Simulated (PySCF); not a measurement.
**C4H6F2OS: runs on many settings**

Aim: see how C4H6F2OS (`C/C=C(\F)[S@](=O)CF`) answers to the choice of functional, basis, grid and SCF options.

The runs use PySCF 2.14.0, with density-fitted response routines of our own; the level of theory stands in each step. All values are computed, except where a source is named. Atoms count from 0, in the outputs and in this text.

## (1) The molecule as given

14 atoms, charge 0, multiplicity 1; geometry from: GFN2-xTB.

Bonds of the start (Å): C0–C1 1.49, C1–C2 1.32, C2–F3 1.34, C2–S4 1.83, S4–O5 1.46, S4–C6 1.89, C6–F7 1.35, C0–H8 1.09, C0–H9 1.09, C0–H10 1.09, C1–H11 1.08, C6–H12 1.09, C6–H13 1.09.

## (2) Nuclear shieldings: PBE0/pcSseg-1

Job settings and geometry (Å):

```
{"job": {"kind": "nmr", "xc": "PBE0", "basis": "pcSseg-1"}, "charge": 0, "multiplicity": 1}
C     -2.362573    -0.213403     0.545173
C     -1.118191     0.192997    -0.162716
C     -0.014735     0.644322     0.404739
F      0.137722     0.828140     1.727612
S      1.455789     1.160359    -0.554617
O      1.025906     1.096287    -1.947263
C      2.360240    -0.480978    -0.325155
F      2.645506    -0.704598     0.980234
H     -2.254373    -0.097982     1.620320
H     -2.596120    -1.252342     0.316852
H     -3.195864     0.396935     0.200123
H     -1.099984     0.121231    -1.241540
H      1.720085    -1.282508    -0.700098
H      3.295912    -0.418889    -0.885829
```

Level: GIAO PBE0/pcSseg-1 NMR shielding, non-relativistic, gas phase.

The run is started by

```sh
$ OMP_NUM_THREADS=1 python probes_run.py task.json out
```

This one command runs all jobs of the session in turn.

What it wrote:

```text
coarse grid: 12952 points
cycle   1  E = -828.0979818144  dE =  1.360e+00  |g| = 1.071e+00  |ddm| = 3.524e+00
cycle   2  E = -826.9691654713  dE =  1.129e+00  |g| = 2.570e+00  |ddm| = 4.110e+00
cycle   3  E = -828.2906732202  dE = -1.322e+00  |g| = 3.355e-01  |ddm| = 3.581e+00
cycle   4  E = -828.3081566802  dE = -1.748e-02  |g| = 1.661e-01  |ddm| = 4.818e-01
cycle   5  E = -828.3123482364  dE = -4.192e-03  |g| = 2.539e-02  |ddm| = 1.282e-01
cycle   6  E = -828.3124784077  dE = -1.302e-04  |g| = 1.029e-02  |ddm| = 2.820e-02
cycle   7  E = -828.3125013813  dE = -2.297e-05  |g| = 2.742e-03  |ddm| = 1.067e-02
cycle   8  E = -828.3125029843  dE = -1.603e-06  |g| = 9.494e-04  |ddm| = 3.678e-03
final grid: 123232 points
cycle   9  E = -828.3863282382  dE = -3.417e-05  |g| = 1.117e-02  |ddm| = 2.825e-02
cycle  10  E = -828.3862871990  dE =  4.104e-05  |g| = 1.805e-02  |ddm| = 2.772e-02
cycle  11  E = -828.3863536364  dE = -6.644e-05  |g| = 2.997e-03  |ddm| = 1.961e-02
cycle  12  E = -828.3863553864  dE = -1.750e-06  |g| = 3.820e-04  |ddm| = 2.858e-03
cycle  13  E = -828.3863554057  dE = -1.933e-08  |g| = 2.104e-04  |ddm| = 4.703e-04
cycle  14  E = -828.3863554141  dE = -8.436e-09  |g| = 3.727e-05  |ddm| = 1.882e-04
cycle  15  E = -828.3863554144  dE = -2.783e-10  |g| = 1.427e-05  |ddm| = 4.647e-05
converged SCF energy = -828.3863554144

GIAO shielding tensors (ppm)
atom      isotropic    diamagn.    paramagn.     s11        s22        s33       span
  0 C      174.428     246.081     -71.653    155.263    183.398    184.621     29.358
  1 C       74.947     260.254    -185.307    -36.985     76.312    185.512    222.497
  2 C        8.275     257.087    -248.812    -82.583     48.181     59.227    141.810
  3 F      295.029     475.816    -180.787    215.466    277.675    391.946    176.480
  4 S      171.500    1052.310    -880.809     26.530     88.917    399.054    372.523
  5 O      303.143     398.279     -95.136    103.229    309.435    496.766    393.537
  6 C       77.046     247.042    -169.996     46.467     66.418    118.254     71.788
  7 F      399.713     472.758     -73.045    348.974    369.919    480.245    131.271
  8 H       29.090      29.268      -0.178     24.249     29.599     33.422      9.173
  9 H       29.901      28.481       1.421     25.400     27.281     37.022     11.622
 10 H       29.791      27.218       2.573     25.212     27.140     37.023     11.811
 11 H       25.519      33.565      -8.045     21.939     23.699     30.920      8.981
 12 H       26.871      30.088      -3.216     24.841     26.952     28.822      3.980
 13 H       26.014      27.781      -1.768     23.090     26.834     28.117      5.027
```

Wall time 26 s (1 thread of Arm Neoverse V2, shared host); peak memory 0.77 GiB.

Shifts follow as δ = σ(reference) − σ, with reference shieldings (ppm) from runs at the same level and on the same kind of geometry: 1H TMS 31.72, 13C TMS 186.9, 19F CFCl3 170.9, 17O H2O 336.1, 33S CS2 504. The references are single molecules in the gas phase, so shifts against H2O, NH3, PH3, H3PO4 or CFCl3 are not on the usual liquid scales and can be off by tens of ppm. Atoms listed in one row are averaged.

```csv
atoms,environment,σ (ppm),δ (ppm),δ scaled to CDCl3
C2,fully substituted alkene carbon bonded to F,8.3,178.6,168.0
C1,alkene CH,74.9,112.0,107.4
C6,sp3 CH2 bonded to F and S,77.0,109.9,100.9
C0,allylic methyl carbon,174.4,12.5,10.3
H11,hydrogen on an alkene CH,25.52,6.20,5.95
H13,hydrogen on an sp3 CH2 bonded to F and S,26.01,5.70,5.48
H12,hydrogen on an sp3 CH2 bonded to F and S,26.87,4.85,4.67
"H8, H9, H10",hydrogen on an allylic methyl carbon,29.59,2.12,2.11
F3,vinylic fluorine,295.0,-124.1,–
F7,fluorine on an sp3 carbon,399.7,-228.8,–
S4,sulfoxide sulfur,172,332,–
O5,S=O oxygen,303.1,32.9,–
```

The scaled column applies a straight-line fit of computed shieldings to shifts measured in CDCl3, with any fitted terms for Cl, Br or S neighbours; 19F shifts take a fit of their own (root-mean-square error 0.16 ppm for H, 1.9 ppm for C).

Charges from the same density, by scheme (e):

```csv
atoms,Mulliken,IAO,Hirshfeld,ESP fit
C0,-0.20,-0.42,-0.11,-0.41
C1,-0.25,-0.18,-0.05,0.07
C2,0.07,0.08,0.04,0.04
F3,-0.26,-0.26,-0.08,-0.12
S4,0.65,1.09,0.33,0.30
O5,-0.61,-0.90,-0.34,-0.45
C6,0.05,-0.10,0.01,0.01
F7,-0.30,-0.29,-0.10,-0.18
```

Mayer bond orders: C0–C1 1.06, C1–C2 1.75, C2–F3 0.94, C2–S4 0.86, S4–O5 1.54, S4–C6 0.84, C6–F7 0.91.

The fields below are evaluated on a grid from the run's orbitals.

Frontier orbitals at PBE0/pcSseg-1, with the share of their density that lies nearest to each atom:

```csv
orbital,energy (eV),lies on
HOMO,-7.20,"O5 37 %; S4 23 %; C1, C2 about 10 % each"
LUMO,-0.73,"S4 22 %; C1, C2 about 18 % each; C6 11 %"
```

ELF in a plane through or near 6 of the atoms.

Values, 10 rows by 14 columns:
```
0.00 0.00 0.00 0.00 0.00 0.00 0.00 0.00 0.00 0.00 0.00 0.00 0.00 0.00
0.00 0.00 0.00 0.00 0.00 0.00 0.00 0.00 0.00 0.00 0.00 0.00 0.00 0.00
0.00 0.00 0.00 0.15 0.39 0.20 0.00 0.00 0.00 0.01 0.03 0.00 0.00 0.00
0.00 0.00 0.00 0.58 0.56 0.68 0.00 0.02 0.00 0.87 0.98 0.09 0.00 0.00
0.00 0.00 0.29 0.37 0.44 0.23 0.18 0.63 0.22 0.67 0.82 0.08 0.00 0.00
0.00 0.00 0.98 1.00 0.45 0.42 0.13 0.70 0.13 0.85 0.84 0.90 0.04 0.00
0.00 0.00 0.19 0.36 0.03 0.21 0.08 0.78 0.99 0.18 0.72 0.89 0.01 0.00
0.00 0.00 0.00 0.00 0.45 0.81 0.63 0.10 0.95 0.05 0.00 0.00 0.00 0.00
0.00 0.00 0.00 0.00 0.07 0.19 0.12 0.00 0.00 0.00 0.00 0.00 0.00 0.00
0.00 0.00 0.00 0.00 0.00 0.00 0.00 0.00 0.00 0.00 0.00 0.00 0.00 0.00
```
The map spans 12.0 Å across and 9.1 Å up, centred on the molecule. Atoms in the plane (x, y in Å): C0 (2.4, 0.1), C1 (1.1, -0.4), C6 (-2.4, 0.3), F7 (-2.4, 1.6), H11 (0.8, -1.4), H13 (-3.4, -0.1).

log10 of the density (e/Å³) in the same plane.

Ten even steps from '0' (-4.0) to '9' (1.9):
```
0000000000000000000000000000
0000000000000000000000000000
0000000111000000000000000000
0000012333210000000100000000
0000023555431111112221100000
0000135676542232223332210000
0000245797643333345554320000
0001245777544444445664321000
0012345676544555556765421000
0013456797655566667975432000
0013456666655566776776532100
0012345555554566766666532100
0001234445554457765555431000
0000122345665456654333321000
0000001345665444443222100000
0000001344554333322100000000
0000000233443321110000000000
0000000012222100000000000000
0000000000000000000000000000
0000000000000000000000000000
```
The map spans 12.0 Å across and 9.1 Å up, centred on the molecule. Atoms in the plane (x, y in Å): C0 (2.4, 0.1), C1 (1.1, -0.4), C6 (-2.4, 0.3), F7 (-2.4, 1.6), H11 (0.8, -1.4), H13 (-3.4, -0.1).

On the surface of density 0.002 e/bohr³ the electrostatic potential runs from -1.66 V near O5 to 1.32 V near H13.

## (3) TDDFT and polarisability: PBE0/def2-SVPD

The job, as its differences from that of step 2:

```diff
@@ -1,2 +1,2 @@
-{"job": {"kind": "nmr", "xc": "PBE0", "basis": "pcSseg-1"}, "charge": 0, "multiplicity": 1}
+{"job": {"kind": "uv", "xc": "PBE0", "basis": "def2-SVPD", "nstates": 6, "ntriplets": 2}, "charge": 0, "multiplicity": 1}
 C     -2.362573    -0.213403     0.545173
```

With the program's defaults for keys left out, this is: TDDFT PBE0/def2-SVPD, vertical, gas phase, core orbitals frozen in the response.

What it wrote:

```text
coarse grid: 12952 points
cycle   1  E = -827.7315139672  dE =  1.290e+00  |g| = 1.003e+00  |ddm| = 5.573e+00
cycle   2  E = -826.6686007749  dE =  1.063e+00  |g| = 2.462e+00  |ddm| = 4.535e+00
cycle   3  E = -827.9160267448  dE = -1.247e+00  |g| = 2.917e-01  |ddm| = 3.744e+00
cycle   4  E = -827.9288969274  dE = -1.287e-02  |g| = 1.592e-01  |ddm| = 5.748e-01
cycle   5  E = -827.9332959773  dE = -4.399e-03  |g| = 2.162e-02  |ddm| = 1.708e-01
cycle   6  E = -827.9333972546  dE = -1.013e-04  |g| = 7.811e-03  |ddm| = 4.365e-02
cycle   7  E = -827.9334113500  dE = -1.410e-05  |g| = 1.817e-03  |ddm| = 1.334e-02
cycle   8  E = -827.9334120899  dE = -7.399e-07  |g| = 8.913e-04  |ddm| = 4.471e-03
final grid: 123232 points
cycle   9  E = -828.0346132311  dE = -3.024e-05  |g| = 1.045e-02  |ddm| = 1.065e-01
cycle  10  E = -828.0345777717  dE =  3.546e-05  |g| = 1.661e-02  |ddm| = 3.790e-02
cycle  11  E = -828.0346363632  dE = -5.859e-05  |g| = 2.857e-03  |ddm| = 2.423e-02
cycle  12  E = -828.0346380243  dE = -1.661e-06  |g| = 3.984e-04  |ddm| = 4.071e-03
cycle  13  E = -828.0346380508  dE = -2.653e-08  |g| = 1.780e-04  |ddm| = 7.473e-04
cycle  14  E = -828.0346380572  dE = -6.378e-09  |g| = 3.672e-05  |ddm| = 2.803e-04
cycle  15  E = -828.0346380575  dE = -2.815e-10  |g| = 1.487e-05  |ddm| = 9.413e-05
converged SCF energy = -828.0346380575

Static polarisability (au): isotropic 77.183, principal 63.209 71.116 97.225

Singlet excitations
state   eV       nm        f      main configurations
  1   5.0889    243.6   0.04915   H->L 0.87
  2   5.8243    212.9   0.04035   H->L+1 0.85
  3   6.0939    203.5   0.01011   H-2->L 0.88
  4   6.1998    200.0   0.14279   H-1->L 0.76, H-1->L+1 0.09
  5   6.6124    187.5   0.00125   H->L+3 0.34, H-1->L+1 0.31, H->L+2 0.27
  6   6.7228    184.4   0.00207   H->L+2 0.64, H->L+3 0.22

Triplet excitations (Tamm-Dancoff, eV): 4.0889 4.6843
```

It took 42 s on 1 thread of Arm Neoverse V2, shared host; peak memory 0.9 GiB.

The orbitals next to the gap, with their largest atomic shares:

```csv
orbital,eV,atoms
HOMO−3,-10.60,"F7 34 %, C6 19 %, O5 10 %"
HOMO−2,-8.49,"O5 56 %, S4 12 %, C2 8 %"
HOMO−1,-8.11,"C2 26 %, C1 22 %, O5 17 %"
HOMO,-7.31,"O5 34 %, S4 24 %, C2 11 %"
LUMO,-0.91,"S4 26 %, C1 17 %, C2 16 %"
LUMO+1,-0.04,"S4 46 %, C2 13 %, O5 10 %"
LUMO+2,0.48,"S4 19 %, C0 16 %, C1 12 %"
```

With each of the 6 states as a Gaussian band of 0.4 eV half-width at 1/e, the curve within the window shown has maxima at 243 nm (ε 2,100), 202 nm (ε 7,000) L/(mol cm). Beyond the last state computed it falls off for lack of states. The curve at chosen wavelengths:

(nm, ε (L/mol/cm)): (177, 151), (181, 476), (185, 1255), (189, 2656), (193, 4481), (197, 6115), (201, 6924), (205, 6704), (209, 5729), (213, 4462), (217, 3289), (221, 2419), (225, 1918), (228, 1763), (232, 1772), (236, 1903), (240, 2027), (244, 2050), (248, 1938), (252, 1707), (256, 1405), (260, 1085), (264, 791), (268, 547), (272, 360), (276, 227)

Leading natural transition orbitals of singlet state 4: the hole lies on C1, C2 about 31 % each; F3 13 %; O5 7 %; the particle on S4 35 %; C6 12 %; O5 11 %.

Leading natural transition orbitals of singlet state 1: the hole lies on O5 47 %; S4 26 %; C2, C6 about 7 % each; the particle on S4 29 %; C1, C2, C6 about 11 % each; O5 10 %.

Ground-state properties from the same run:

```csv
property,computed
dipole moment (D),1.85
polarisability (Å³),11.44
HOMO–LUMO gap (eV),6.40
−ε(HOMO) (eV),7.31
```

## (4) Ultraviolet spectrum: PBE0/def2-SVPD

The job, as its differences from that of step 3:

```diff
@@ -1,2 +1,2 @@
-{"job": {"kind": "uv", "xc": "PBE0", "basis": "def2-SVPD", "nstates": 6, "ntriplets": 2}, "charge": 0, "multiplicity": 1}
+{"job": {"kind": "uv", "xc": "PBE0", "basis": "def2-SVPD", "nstates": 3, "ntriplets": 5, "tda": true, "grid": 3}, "charge": 0, "multiplicity": 1}
 C     -2.362573    -0.213403     0.545173
```

Level: TDA PBE0/def2-SVPD, vertical, gas phase, core orbitals frozen in the response.

What it wrote:

```text
coarse grid: 12952 points
cycle   1  E = -827.7315139672  dE =  1.290e+00  |g| = 1.003e+00  |ddm| = 5.573e+00
cycle   2  E = -826.6686007749  dE =  1.063e+00  |g| = 2.462e+00  |ddm| = 4.535e+00
cycle   3  E = -827.9160267448  dE = -1.247e+00  |g| = 2.917e-01  |ddm| = 3.744e+00
cycle   4  E = -827.9288969274  dE = -1.287e-02  |g| = 1.592e-01  |ddm| = 5.748e-01
cycle   5  E = -827.9332959773  dE = -4.399e-03  |g| = 2.162e-02  |ddm| = 1.708e-01
cycle   6  E = -827.9333972546  dE = -1.013e-04  |g| = 7.811e-03  |ddm| = 4.365e-02
cycle   7  E = -827.9334113500  dE = -1.410e-05  |g| = 1.817e-03  |ddm| = 1.334e-02
cycle   8  E = -827.9334120899  dE = -7.399e-07  |g| = 8.913e-04  |ddm| = 4.471e-03
final grid: 176808 points
cycle   9  E = -828.0346146949  dE = -3.031e-05  |g| = 1.045e-02  |ddm| = 1.068e-01
cycle  10  E = -828.0345792415  dE =  3.545e-05  |g| = 1.661e-02  |ddm| = 3.789e-02
cycle  11  E = -828.0346378178  dE = -5.858e-05  |g| = 2.857e-03  |ddm| = 2.423e-02
cycle  12  E = -828.0346394793  dE = -1.662e-06  |g| = 3.983e-04  |ddm| = 4.071e-03
cycle  13  E = -828.0346395058  dE = -2.650e-08  |g| = 1.780e-04  |ddm| = 7.477e-04
cycle  14  E = -828.0346395122  dE = -6.390e-09  |g| = 3.677e-05  |ddm| = 2.802e-04
cycle  15  E = -828.0346395125  dE = -2.779e-10  |g| = 1.487e-05  |ddm| = 9.425e-05
converged SCF energy = -828.0346395125

Static polarisability (au): isotropic 77.183, principal 63.209 71.115 97.225

Singlet excitations
state   eV       nm        f      main configurations
  1   5.1418    241.1   0.05263   H->L 0.84, H-1->L 0.08
  2   5.8643    211.4   0.03930   H->L+1 0.82
  3   6.1220    202.5   0.00892   H-2->L 0.85

Triplet excitations (Tamm-Dancoff, eV): 4.0890 4.6843 5.1628 5.6355 6.2263
```

It took 32 s on 1 thread of Arm Neoverse V2, shared host; peak memory 0.95 GiB.

This run: HOMO -7.31 eV, LUMO -0.91 eV; lowest singlet 5.14 eV.

## (5) Ultraviolet spectrum: BLYP/def2-SVPD

The job, as its differences from that of step 4:

```diff
@@ -1,2 +1,2 @@
-{"job": {"kind": "uv", "xc": "PBE0", "basis": "def2-SVPD", "nstates": 3, "ntriplets": 5, "tda": true, "grid": 3}, "charge": 0, "multiplicity": 1}
+{"job": {"kind": "uv", "xc": "BLYP", "basis": "def2-SVPD", "nstates": 12, "ntriplets": 5, "tda": false}, "charge": 0, "multiplicity": 1}
 C     -2.362573    -0.213403     0.545173
```

Method: TDDFT BLYP/def2-SVPD, vertical, gas phase, core orbitals frozen in the response.

What it wrote:

```text
coarse grid: 12952 points
cycle   1  E = -828.1126253123  dE =  1.201e+00  |g| = 1.166e+00  |ddm| = 6.325e+00
cycle   2  E = -824.2064639479  dE =  3.906e+00  |g| = 3.971e+00  |ddm| = 6.886e+00
cycle   3  E = -828.2847306211  dE = -4.078e+00  |g| = 6.613e-01  |ddm| = 6.360e+00
cycle   4  E = -828.3570156196  dE = -7.228e-02  |g| = 3.981e-01  |ddm| = 1.402e+00
cycle   5  E = -828.3860492220  dE = -2.903e-02  |g| = 9.562e-02  |ddm| = 4.596e-01
cycle   6  E = -828.3878551454  dE = -1.806e-03  |g| = 3.647e-02  |ddm| = 1.524e-01
cycle   7  E = -828.3881138072  dE = -2.587e-04  |g| = 1.436e-02  |ddm| = 6.041e-02
cycle   8  E = -828.3881558395  dE = -4.203e-05  |g| = 6.179e-03  |ddm| = 2.249e-02
cycle   9  E = -828.3881634470  dE = -7.607e-06  |g| = 2.719e-03  |ddm| = 9.468e-03
final grid: 123232 points
cycle  10  E = -828.5258018282  dE = -3.625e-05  |g| = 1.445e-02  |ddm| = 1.479e-01
cycle  11  E = -828.5256014844  dE =  2.003e-04  |g| = 3.429e-02  |ddm| = 4.889e-02
cycle  12  E = -828.5258402719  dE = -2.388e-04  |g| = 4.324e-03  |ddm| = 3.725e-02
cycle  13  E = -828.5258439094  dE = -3.637e-06  |g| = 1.106e-03  |ddm| = 5.375e-03
cycle  14  E = -828.5258441415  dE = -2.321e-07  |g| = 4.577e-04  |ddm| = 2.051e-03
cycle  15  E = -828.5258441877  dE = -4.619e-08  |g| = 1.491e-04  |ddm| = 7.423e-04
cycle  16  E = -828.5258441927  dE = -5.046e-09  |g| = 2.872e-05  |ddm| = 2.124e-04
cycle  17  E = -828.5258441929  dE = -1.869e-10  |g| = 9.837e-06  |ddm| = 6.320e-05
converged SCF energy = -828.5258441929

Static polarisability (au): isotropic 81.112, principal 66.154 74.813 102.368

Singlet excitations
state   eV       nm        f      main configurations
  1   4.4378    279.4   0.03848   H->L 0.94
  2   5.1479    240.8   0.00196   H->L+1 0.66, H-1->L 0.28
  3   5.2829    234.7   0.00436   H-2->L 0.88
  4   5.4433    227.8   0.10682   H-1->L 0.43, H->L+1 0.27, H-2->L 0.09
  5   5.7127    217.0   0.00605   H->L+2 0.56, H->L+3 0.42
  6   5.8106    213.4   0.00660   H-1->L+1 0.35, H->L+3 0.35, H->L+2 0.25
  7   6.0349    205.4   0.01025   H-1->L+1 0.42, H-1->L+2 0.13, H->L+3 0.13
  8   6.1653    201.1   0.00895   H-2->L+1 0.69, H->L+4 0.27
  9   6.3006    196.8   0.05022   H->L+4 0.60, H-2->L+1 0.21
 10   6.4712    191.6   0.00805   H-1->L+3 0.57, H-1->L+2 0.36
 11   6.5325    189.8   0.00782   H->L+5 0.89
 12   6.6867    185.4   0.00086   H-2->L+2 0.70, H-2->L+3 0.28

Triplet excitations (Tamm-Dancoff, eV): 3.8701 4.4212 4.7779 4.9913 5.4359
```

Run time: 47 s. Hardware: 1 thread of Arm Neoverse V2, shared host; peak memory 0.75 GiB.

Key values: HOMO -5.88 eV, LUMO -1.71 eV; lowest singlet 4.44 eV.

(Part 1 of 2 ends here.)
